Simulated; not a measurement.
**C2H6GaN: rigid scan of one bond length from a Python script**

Aim: a rigid scan of one bond length, for C2H6GaN, run from a script.

Computed with an electronic-structure code through its Python package. Level of theory: B3LYP+D4/def2-SVP.

## 1. The system

Bond lengths: C1–N2 1.410 Å, N2–C3 1.452 Å, C1–Ga4 2.289 Å, C3–Ga4 2.347 Å, C1–H5 1.154 Å, C1–H6 1.167 Å, N2–H7 1.077 Å, C3–H8 1.041 Å, C3–H9 1.163 Å, Ga4–H10 1.627 Å. Angles (14 of 18 angles, heavy atoms first): C1–N2–C3 105.5°, N2–C1–Ga4 78.1°, N2–C3–Ga4 75.4°, C1–Ga4–C3 58.8°, C1–N2–H7 106.1°, C3–N2–H7 107.6°, N2–C1–H5 111.0°, N2–C1–H6 110.9°, Ga4–C1–H5 136.1°, Ga4–C1–H6 113.1°, N2–C3–H8 112.1°, N2–C3–H9 106.7°, Ga4–C3–H8 135.9°, Ga4–C3–H9 109.4°.

No structure file is read: the coordinates are typed or built in the script.

## 2. Script

File scan_c2h6gan.py:

```python
import dft as az
import numpy as np

geometry_ang = [
    ('C', (-0.5111, 0.9599, -0.322)),
    ('N', (-0.1184, 0.2752, 0.8466)),
    ('C', (0.0695, -1.1062, 0.4413)),
    ('Ga', (1.5277, 0.1165, -0.9327)),
    ('H', (-1.6134, 0.7381, -0.581)),
    ('H', (-0.4978, 2.1149, -0.1526)),
    ('H', (0.8465, 0.6709, 1.1137)),
    ('H', (-0.8357, -1.6037, 0.3137)),
    ('H', (0.6777, -1.6233, 1.2874)),
    ('H', (0.5382, -0.5933, -2.0114)),
]
c2h6gan = az.Crystal.molecule()
for symbol, xyz in geometry_ang:
    c2h6gan = c2h6gan.atom(symbol, xyz)

symbols = [site.symbol for site in c2h6gan.cartesian_sites]
start = np.array([site.position_ang for site in c2h6gan.cartesian_sites])
axis = (start[4] - start[0]) / np.linalg.norm(start[4] - start[0])
moving = [4]
lengths, energies = [1.015, 1.062, 1.108, 1.154, 1.2, 1.246, 1.292, 1.362], []
for length in lengths:
    xyz = start.copy()
    xyz[moving] += (length - np.linalg.norm(start[4] - start[0])) * axis
    point = az.Crystal.molecule()
    for symbol, place in zip(symbols, xyz):
        point = point.atom(symbol, place.tolist())
    model = (
        point.calculation()
        .basis(gaussian='def2-SVP')
        .functional('b3lyp', dispersion='d4')
    )
    report = model.run().report
    energies.append(report['free_energy_ev'])
    print(f'r = {length:6.3f} A  E = {energies[-1]:.5f} eV  <S^2> = {abs(report["mean_field"]["state"]["spin_squared"]):.3f}')

fit = np.polynomial.Polynomial.fit(lengths, np.array(energies) - min(energies), 4).convert()
roots = [r.real for r in fit.deriv().roots() if abs(r.imag) < 1e-9 and fit.deriv(2)(r.real) > 0]
r_e = min(roots, key=lambda r: abs(r - lengths[int(np.argmin(energies))]))
print(f'minimum of the fit at {r_e:.4f} A, force constant {fit.deriv(2)(r_e):.2f} eV/A^2')
```

## 3. The run

On the command line:

```sh
> python scan_c2h6gan.py
```

The log of the run:

```text
r =  1.015 A  E = -56027.15244 eV  <S^2> = 0.000
r =  1.062 A  E = -56027.27068 eV  <S^2> = 0.000
r =  1.108 A  E = -56027.29669 eV  <S^2> = 0.000
r =  1.154 A  E = -56027.25484 eV  <S^2> = 0.000
r =  1.200 A  E = -56027.16168 eV  <S^2> = 0.000
r =  1.246 A  E = -56027.03050 eV  <S^2> = 0.000
r =  1.292 A  E = -56026.87197 eV  <S^2> = 0.000
r =  1.362 A  E = -56026.59519 eV  <S^2> = 0.000
minimum of the fit at 1.1008 A, force constant 33.49 eV/A^2
```

Run time: 36 s. Hardware: 1 thread of Arm Neoverse V1, shared host; peak memory 0.27 GiB.

## 4. The engine's runs

The 8 runs, in the order started:

```csv
run,distance (Å),energy from run 3 (eV),SCF cycles,CPU time (s)
1,1.01,0.1442,21,4.3
2,1.06,0.0260,21,4.3
3,1.11,0.0000,21,4.3
4,1.15,0.0418,21,4.3
5,1.20,0.1350,21,4.3
6,1.25,0.2662,21,4.3
7,1.29,0.4247,22,4.5
8,1.36,0.7015,22,4.5
```

## 5. Summary of results

```
                        quantity     value
bond length at the fit's minimum  1.1008 Å
                   runs compared         8
                 range of energy  0.701 eV
      lowest point, distance (Å)      1.11
```

In words: The curve has its lowest point inside the range, at 1.11. The ends stand 0.144 and 0.701 eV above it. The distance scanned is the script's pair 0, 4. Notes:
- The rest of the molecule is held rigid at a force-field or estimated start geometry, and the basis set is modest; single-reference methods fail as a bond breaks.
- b3lyp holds the VWN-RPA fit, as in Gaussian; the form of ORCA and Turbomole is b3lyp5.
- The orbitals are restricted, so S² is zero by construction.
